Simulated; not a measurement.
# Na2Te: a single-point run

Aim: a sound single-point run of Na2Te. The structure is shown as the input types it.

Computed with an electronic-structure code (density functional or hybrid calculation with the settings of its input, plane waves (as first typed), unless a step's input says otherwise).

4 further runs of the same task are left out: 2 for a known fault of the program, 2 that didn't finish.

**1. The starting structure**

It takes space group Fm-3m (No. 225, cubic). The conventional cell has a = 7.278 Å, b = 7.278 Å, c = 7.278 Å, α = 90.00°, β = 90.00°, γ = 90.00°. Around Te (site symmetry m-3m) lie 8 Na at 3.15 Å. Around Na (site symmetry -43m) lie 4 Te at 3.15 Å.

The input asks for a charge of +2 e on the cell.

As a file:

```
CELL_PARAMETERS angstrom
0.00000 3.63908 3.63908
3.63908 0.00000 3.63908
3.63908 3.63908 0.00000
ATOMIC_POSITIONS crystal
Te 0.00000 0.00000 0.00000
Na 0.25000 0.25000 0.25000
Na 0.75000 0.75000 0.75000
```

**2. Input and run**

The input, input.yaml:

```yaml
crystal:
  lattice:
    - [0.0, 3.6390806182, 3.6390806182]
    - [3.6390806182, 0.0, 3.6390806182]
    - [3.6390806182, 3.6390806182, 0.0]
  atoms:
    - { symbol: Te, position: [0.0, 0.0, 0.0] }
    - { symbol: Na, position: [0.25, 0.25, 0.25] }
    - { symbol: Na, position: [0.75, 0.75, 0.75] }
kpoints:
  mp_grid: { grid: [4, 4, 4] }
hamiltonian:
  xc: pbesol
scf:
  occupations: { method: fixed }
  n_extra_bands: 4
  max_iter: 52
output:
  forces: true
  stress: true
  eigenvalues: true
total_charge: 2
```

Run with:

```bash
$ dft run input.yaml --threads 4 --pin off --max-ram 3686MiB --backend cpu --events-out ev --progress --plain --runs-dir out
```

What happens when this is run?

The run converged and reported no error, with warnings (band overlap at count, metallic iterate, unresolved pair at count). Its log warns: «a fill by count may have filled part of one level: at k-index 3 the highest filled band, 1.694095 eV, and the lowest empty band, 1.694095 eV, stand 4.441e-16 eV apart ...»

The suspect setting: total_charge is 2. With this charge the calculation describes a differently charged system.

The test: delete total_charge (the default then holds).

Run times: of two timed runs behind this (inputs of 3 atoms), the shorter took 0.5 s of wall time and the longer 0.68 s, on 4 threads (processor not recorded). Of these: PBEsol single point, 0.5 s. The program was a development build.
